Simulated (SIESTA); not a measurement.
## SiF in SIESTA: the effect of target pressure

The system is SiF.

```
CELL_PARAMETERS angstrom
3.02860 0.00000 0.00000
0.00000 3.02860 0.00000
0.00000 0.00000 3.02860
ATOMIC_POSITIONS crystal
Si 0.50000 0.50000 0.50000
F 0.00000 0.00000 0.00000
```

The cell was built by a generator and needn't be a form met in nature.

Alike in all runs:

```yaml
Program: SIESTA 5.4.2
Task: relaxation of cell and atoms
Functional: PBE
Potentials_or_basis: PseudoDojo 0.4 standard (PBE files)
Basis: DZP (energy shift 0.003 Ry)
Grid_cutoff: 800 Ry
Energy_shift: 0.003 Ry
k_mesh: 9 × 9 × 9
Occupations: fermi-dirac, width 0.05 eV
Spin: no spin polarisation
```

Each run relaxes the cell or the atoms first.

```csv
target pressure,target pressure,relaxed volume (Å³/atom)
0 GPa,-,13.92
2 GPa,2 GPa,13.57
5 GPa,5 GPa,13.14
10 GPa,10 GPa,12.55
20 GPa,20 GPa,11.67
30 GPa,30 GPa,?
```

Task: What does the run with target pressure 30 GPa give?

Result: Relaxed volume 11.02 Å³/atom.

Worked out: In Murnaghan's law V^(-B') rises as a straight line in P. The other rows fit best with B' = 4.1, V0 = 13.91 Å³/atom and B0 = 78 GPa, which gives 11.04 Å³/atom at 30 GPa, against the run's 11.02.

Caveats: the basis of atomic orbitals isn't converged, which shifts pressures, moduli and gaps; an odd number of electrons without spin polarisation forces a metal; a magnetic or distorted state may lie lower; the volume moved by over 15 % (some runs).

Run times: 6 timed runs behind this (PBE cell relaxation; inputs of 2 atoms) took 68 s to 3.1 min of wall time each (median 2 min), on one thread of Intel Xeon 6975P-C (Granite Rapids). Launch command of the longest: `siesta < SiF.fdf > SiF.out 2>&1`. The hosts were shared, so the times are rough.
